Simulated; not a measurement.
A first try at the interaction energy of a dimer with the counterpoise correction of ClFH₂Si, SMILES F[SiH2]Cl, using the program's Python interface.

Notebook, run cell by cell (the value of a cell's last expression is shown):

```python
from dataclasses import dataclass

import dft as az
```

```python
@dataclass
class Options:
    basis_set: str = "cc-pVDZ"
    functional: str = "r2scan"
```

```python
cfg = Options()
```

```python
FIRST = [
    ("F", (-0.4793, 0.1333, 1.5502)),
    ("Si", (0.0552, -0.0619, 0.0657)),
    ("Cl", (-1.0896, 0.9926, -1.3037)),
    ("H", (0.0531, -1.489, -0.2882)),
    ("H", (1.4605, 0.4248, -0.0238)),
]
SECOND = [
    ("F", (0.4144, -4.3474, 2.6704)),
    ("Si", (0.2927, -2.8991, 2.0262)),
    ("Cl", (2.0897, -1.8693, 2.1156)),
    ("H", (-0.751, -2.126, 2.7153)),
    ("H", (-0.1061, -3.024, 0.5961)),
]
```

```python
def energy(atoms, ghosts=()):
    molecule = az.Crystal.molecule()
    for symbol, xyz in atoms:
        molecule = molecule.atom(symbol, xyz)
    calc = (
        molecule.calculation()
        .basis(gaussian=cfg.basis_set)
        .functional(cfg.functional)
    )
    deck = calc.input()
    if ghosts:
        deck = deck.set(az.key.basis.gaussian.ghost_atoms, [{"symbol": s, "position_ang": list(xyz)} for s, xyz in ghosts])
    return az.Session.from_dict(deck).execute().report["free_energy_ev"]

both = energy(FIRST + SECOND)
alone = energy(FIRST) + energy(SECOND)
ghosted = energy(FIRST, SECOND) + energy(SECOND, FIRST)
print(f"dimer {both:.6f} eV")
print(f"interaction, uncorrected   {96.485332 * (both - alone):8.3f} kJ/mol")
print(f"interaction, counterpoise  {96.485332 * (both - ghosted):8.3f} kJ/mol")
print(f"basis-set superposition    {96.485332 * (alone - ghosted):8.3f} kJ/mol")
```

    Traceback (most recent call last):
      File "<cell 5>", line 15, in <module>
        both = energy(FIRST + SECOND)
      File "<cell 5>", line 13, in energy
        return az.Session.from_dict(deck).execute().report["free_energy_ev"]
               ^^^^^^^^^^^^^^^^^^^^^^^^^^^^^^^^^^
    AttributeError: 'dft.Session' object has no attribute 'execute'

What is wrong, and how is it mended?

The fault: a session has to be planned before it's executed. The correction:

```diff
--- before
+++ after
@@
         deck = deck.set(az.key.basis.gaussian.ghost_atoms, [{"symbol": s, "position_ang": list(xyz)} for s, xyz in ghosts])
-    return az.Session.from_dict(deck).execute().report["free_energy_ev"]
+    return az.Session.from_dict(deck).plan().execute().report["free_energy_ev"]
```

Run as a notebook:

(earlier cells as before)

In [5]:
```python
def energy(atoms, ghosts=()):
    molecule = az.Crystal.molecule()
    for symbol, xyz in atoms:
        molecule = molecule.atom(symbol, xyz)
    calc = (
        molecule.calculation()
        .basis(gaussian=cfg.basis_set)
        .functional(cfg.functional)
    )
    deck = calc.input()
    if ghosts:
        deck = deck.set(az.key.basis.gaussian.ghost_atoms, [{"symbol": s, "position_ang": list(xyz)} for s, xyz in ghosts])
    return az.Session.from_dict(deck).plan().execute().report["free_energy_ev"]

both = energy(FIRST + SECOND)
alone = energy(FIRST) + energy(SECOND)
ghosted = energy(FIRST, SECOND) + energy(SECOND, FIRST)
print(f"dimer {both:.6f} eV")
print(f"interaction, uncorrected   {96.485332 * (both - alone):8.3f} kJ/mol")
print(f"interaction, counterpoise  {96.485332 * (both - ghosted):8.3f} kJ/mol")
print(f"basis-set superposition    {96.485332 * (alone - ghosted):8.3f} kJ/mol")
```
```text
dimer -46299.206773 eV
interaction, uncorrected     16.172 kJ/mol
interaction, counterpoise    22.901 kJ/mol
basis-set superposition       6.730 kJ/mol
```

Total energies depend on the basis set; only differences at equal settings carry meaning. The dimer is a generated trial pose of unrelaxed monomers, not a minimum, so the figure is no binding energy, and the basis set is small. This level lacks the dispersion part of the attraction (electrostatics and induction are there), which can decide the sign where the interaction is weak. Finished in 34 s on 1 thread of Arm Neoverse V1, with other jobs on the host, peak memory 0.26 GiB.
